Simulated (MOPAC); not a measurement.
**One shape, several levels: C8H17N (SMILES C=CN(CC)C(C)(C)C)**

Aim: a comparison of 4 runs (MNDO, PM6, PM6-ORG, PM7) of C8H17N. 

Program for the calculation: MOPAC 23.2.5.

9 further runs of the same task are left out: 2 that didn't finish, 7 set aside as unsound or not needed.

**1. Starting point**

C8H17N: 26 atoms, total charge 0, spin state singlet. SMILES: `C=CN(CC)C(C)(C)C`. Geometry: relaxed at PBE0-D4/def2-TZVP. This is one conformer, not always the lowest.

Some bond lengths: C1–C2 1.341 Å, C2–N3 1.370 Å, N3–C4 1.445 Å, C4–C5 1.524 Å, N3–C6 1.476 Å, C6–C7 1.530 Å, C6–C8 1.524 Å, C6–C9 1.532 Å, C1–H10 1.082 Å, C1–H11 1.081 Å, C2–H12 1.084 Å, C4–H13 1.094 Å, C4–H14 1.090 Å, C5–H15 1.092 Å, C5–H16 1.091 Å, C5–H17 1.093 Å. Some angles: C1–C2–N3 128.8°, C2–N3–C4 117.0°, C2–N3–C6 118.1°, C4–N3–C6 121.6°, N3–C4–C5 115.2°, N3–C6–C7 109.6°, N3–C6–C8 110.5°, N3–C6–C9 110.9°, C7–C6–C8 107.3°, C7–C6–C9 109.6°.

**2. Energy and forces at MNDO (run 1)**

Contents of job.mop:

```
MNDO SINGLET 1SCF DISP BONDS GRADIENTS AUX(PRECISION=6) T=10M THREADS=1
C8H17N

C 0.348100 1 2.492700 1 -1.380600 1
C 0.627300 1 1.569600 1 -0.449500 1
N -0.186800 1 0.595200 1 0.065300 1
C -1.503500 1 0.464700 1 -0.516000 1
C -1.555900 1 -0.275000 1 -1.847200 1
C 0.441300 1 -0.511200 1 0.813900 1
C 1.219900 1 0.052600 1 2.004700 1
C -0.622200 1 -1.449800 1 1.371400 1
C 1.388200 1 -1.311700 1 -0.085400 1
H -0.596500 1 2.558700 1 -1.903200 1
H 1.099600 1 3.230500 1 -1.624000 1
H 1.618700 1 1.585900 1 -0.012000 1
H -1.890000 1 1.479500 1 -0.646700 1
H -2.168500 1 -0.014100 1 0.202700 1
H -1.323800 1 -1.335400 1 -1.725100 1
H -0.841700 1 0.147800 1 -2.555800 1
H -2.555300 1 -0.202200 1 -2.284200 1
H 0.566000 1 0.662700 1 2.630900 1
H 2.068600 1 0.665900 1 1.699500 1
H 1.615900 1 -0.767100 1 2.608400 1
H -0.129300 1 -2.228500 1 1.955700 1
H -1.194900 1 -1.944500 1 0.584900 1
H -1.314500 1 -0.923400 1 2.032300 1
H 2.163400 1 -0.667600 1 -0.505900 1
H 0.846200 1 -1.768500 1 -0.915500 1
H 1.879500 1 -2.106800 1 0.481400 1
```

The run is started by

```sh
$ mopac job.mop
```

job.out:

```text
MOPAC v23.2.5
MNDO CALCULATION RESULTS
[...]
           Empirical Formula: C8 H17 N  =    26 atoms
      MOLECULAR POINT GROUP   :   C1
[...]
     SCF FIELD WAS ACHIEVED
[...]
                              SUM =         33.53505 KCAL/MOL = FINAL HEAT OF FORMATION
          TOTAL ENERGY            =      -1470.11666 EV
          ELECTRONIC ENERGY       =      -8296.10405 EV
          CORE-CORE REPULSION     =       6825.98738 EV
          COSMO AREA              =        181.91 SQUARE ANGSTROMS
          COSMO VOLUME            =        196.06 CUBIC ANGSTROMS
          GRADIENT NORM           =        102.87325          =       20.17510 PER ATOM
          IONIZATION POTENTIAL    =          8.403743 EV
          HOMO LUMO ENERGIES (EV) =         -8.404  1.616
          NO. OF FILLED LEVELS    =         27
          MOLECULAR WEIGHT        =        127.2290         POINT GROUP:  C1
[...]
 DIPOLE           X         Y         Z       TOTAL
 POINT-CHG.    -0.170    -1.197     0.733     1.414
 HYBRID         0.146    -0.178    -0.255     0.343
 SUM           -0.024    -1.375     0.478     1.455
[...]
 * JOB ENDED NORMALLY *
[...]
```

Run time: 0.06 s. Hardware: 1 thread of Arm Neoverse N1, shared host.

**3. Energy and forces at PM6 (run 2)**

Contents of input.mop:

```
GRADIENTS SINGLET DISP 1SCF BONDS PM6 AUX(PRECISION=6) T=10M THREADS=1
PM6 gradient

C      0.348100 1     2.492700 1    -1.380600 1
C      0.627300 1     1.569600 1    -0.449500 1
N     -0.186800 1     0.595200 1     0.065300 1
C     -1.503500 1     0.464700 1    -0.516000 1
C     -1.555900 1    -0.275000 1    -1.847200 1
C      0.441300 1    -0.511200 1     0.813900 1
C      1.219900 1     0.052600 1     2.004700 1
C     -0.622200 1    -1.449800 1     1.371400 1
C      1.388200 1    -1.311700 1    -0.085400 1
H     -0.596500 1     2.558700 1    -1.903200 1
H      1.099600 1     3.230500 1    -1.624000 1
H      1.618700 1     1.585900 1    -0.012000 1
H     -1.890000 1     1.479500 1    -0.646700 1
H     -2.168500 1    -0.014100 1     0.202700 1
H     -1.323800 1    -1.335400 1    -1.725100 1
H     -0.841700 1     0.147800 1    -2.555800 1
H     -2.555300 1    -0.202200 1    -2.284200 1
H      0.566000 1     0.662700 1     2.630900 1
H      2.068600 1     0.665900 1     1.699500 1
H      1.615900 1    -0.767100 1     2.608400 1
H     -0.129300 1    -2.228500 1     1.955700 1
H     -1.194900 1    -1.944500 1     0.584900 1
H     -1.314500 1    -0.923400 1     2.032300 1
H      2.163400 1    -0.667600 1    -0.505900 1
H      0.846200 1    -1.768500 1    -0.915500 1
H      1.879500 1    -2.106800 1     0.481400 1
```

The run is started by

```sh
$ mopac input.mop
```

input.out:

```text
MOPAC v23.2.5
PM6 CALCULATION RESULTS
[...]
           Empirical Formula: C8 H17 N  =    26 atoms
      MOLECULAR POINT GROUP   :   C1
[...]
     SCF FIELD WAS ACHIEVED
[...]
                              SUM =         -8.66987 KCAL/MOL = FINAL HEAT OF FORMATION
          TOTAL ENERGY            =      -1390.71926 EV
          ELECTRONIC ENERGY       =      -8316.73720 EV
          CORE-CORE REPULSION     =       6926.01794 EV
          COSMO AREA              =        181.91 SQUARE ANGSTROMS
          COSMO VOLUME            =        196.06 CUBIC ANGSTROMS
          GRADIENT NORM           =         67.33017          =       13.20453 PER ATOM
          IONIZATION POTENTIAL    =          7.907496 EV
          HOMO LUMO ENERGIES (EV) =         -7.907  1.751
          NO. OF FILLED LEVELS    =         27
          MOLECULAR WEIGHT        =        127.2290         POINT GROUP:  C1
[...]
 DIPOLE           X         Y         Z       TOTAL
 POINT-CHG.    -0.247    -1.899     1.285     2.306
 HYBRID         0.126    -0.341    -0.275     0.456
 SUM           -0.121    -2.240     1.010     2.460
[...]
 * JOB ENDED NORMALLY *
[...]
```

Run time: 0.06 s. Hardware: 1 thread of Arm Neoverse N1, shared host.

Run 3 isn't shown in full; the table further down has it.

**4. Energy and gradient at PM7 (run 4)**

Contents of c8h17n.mop:

```
BONDS GRADIENTS DISP 1SCF PM7 AUX(PRECISION=6) THREADS=1
job C8H17N
C=CN(CC)C(C)(C)C
C      0.348100 1     2.492700 1    -1.380600 1
C      0.627300 1     1.569600 1    -0.449500 1
N     -0.186800 1     0.595200 1     0.065300 1
C     -1.503500 1     0.464700 1    -0.516000 1
C     -1.555900 1    -0.275000 1    -1.847200 1
C      0.441300 1    -0.511200 1     0.813900 1
C      1.219900 1     0.052600 1     2.004700 1
C     -0.622200 1    -1.449800 1     1.371400 1
C      1.388200 1    -1.311700 1    -0.085400 1
H     -0.596500 1     2.558700 1    -1.903200 1
H      1.099600 1     3.230500 1    -1.624000 1
H      1.618700 1     1.585900 1    -0.012000 1
H     -1.890000 1     1.479500 1    -0.646700 1
H     -2.168500 1    -0.014100 1     0.202700 1
H     -1.323800 1    -1.335400 1    -1.725100 1
H     -0.841700 1     0.147800 1    -2.555800 1
H     -2.555300 1    -0.202200 1    -2.284200 1
H      0.566000 1     0.662700 1     2.630900 1
H      2.068600 1     0.665900 1     1.699500 1
H      1.615900 1    -0.767100 1     2.608400 1
H     -0.129300 1    -2.228500 1     1.955700 1
H     -1.194900 1    -1.944500 1     0.584900 1
H     -1.314500 1    -0.923400 1     2.032300 1
H      2.163400 1    -0.667600 1    -0.505900 1
H      0.846200 1    -1.768500 1    -0.915500 1
H      1.879500 1    -2.106800 1     0.481400 1
```

The run is started by

```sh
$ mopac c8h17n.mop
```

c8h17n.out:

```text
MOPAC v23.2.5
PM7 CALCULATION RESULTS
[...]
           Empirical Formula: C8 H17 N  =    26 atoms
      MOLECULAR POINT GROUP   :   C1
[...]
     SCF FIELD WAS ACHIEVED
[...]
                              SUM =         -9.00641 KCAL/MOL = FINAL HEAT OF FORMATION
          TOTAL ENERGY            =      -1398.23780 EV
          ELECTRONIC ENERGY       =      -8264.87437 EV
          CORE-CORE REPULSION     =       6866.63657 EV
          COSMO AREA              =        181.91 SQUARE ANGSTROMS
          COSMO VOLUME            =        196.06 CUBIC ANGSTROMS
          GRADIENT NORM           =         48.99123          =       9.60797 PER ATOM
          IONIZATION POTENTIAL    =          7.939089 EV
          HOMO LUMO ENERGIES (EV) =         -7.939  1.646
          NO. OF FILLED LEVELS    =         27
          MOLECULAR WEIGHT        =        127.2290         POINT GROUP:  C1
[...]
 DIPOLE           X         Y         Z       TOTAL
 POINT-CHG.    -0.193    -2.018     1.218     2.364
 HYBRID         0.080    -0.302    -0.209     0.376
 SUM           -0.113    -2.320     1.009     2.532
[...]
 * JOB ENDED NORMALLY *
[...]
```

Run time: 0.06 s. Hardware: 1 thread of Arm Neoverse N1, shared host.

**5. Overview of the runs**

| run | level | heat of formation (kcal/mol) | dipole moment (D) | HOMO energy (eV) | LUMO energy (eV) | wall time |
| --- | --- | --- | --- | --- | --- | --- |
| 1 | MNDO | 33.54 | 1.46 | -8.40 | 1.62 | 0.06 s |
| 2 | PM6 | -8.67 | 2.46 | -7.91 | 1.75 | 0.06 s |
| 3 | PM6-ORG | -5.77 | 1.88 | -7.81 | 1.71 | 0.06 s |
| 4 | PM7 | -9.01 | 2.53 | -7.94 | 1.65 | 0.06 s |

**6. Results**

| quantity | value |
| --- | --- |
| run 4: total energy | -51.38429 Eh |
| run 4: dipole moment | 2.53 D |
| run 4: HOMO energy | -7.94 eV |
| run 4: LUMO energy | 1.65 eV |
| run 4: HOMO–LUMO gap | 9.59 eV |
| run 4: dispersion energy | -13.83 kJ/mol |
| run 4: heat of formation at this unrelaxed shape | -9.0 kcal/mol |
| run 4: largest force on an atom | 0.901 eV/Å |

The dipole moment (its size) runs from 1.46 D (MNDO) to 2.53 D (PM7). The HOMO–LUMO gap runs from 9.51 eV (PM6-ORG) to 10.02 eV (MNDO). Force-field and semi-empirical energies have zeros of their own, so their totals don't compare. All runs together took 0.24 s, the longest 0.06 s.
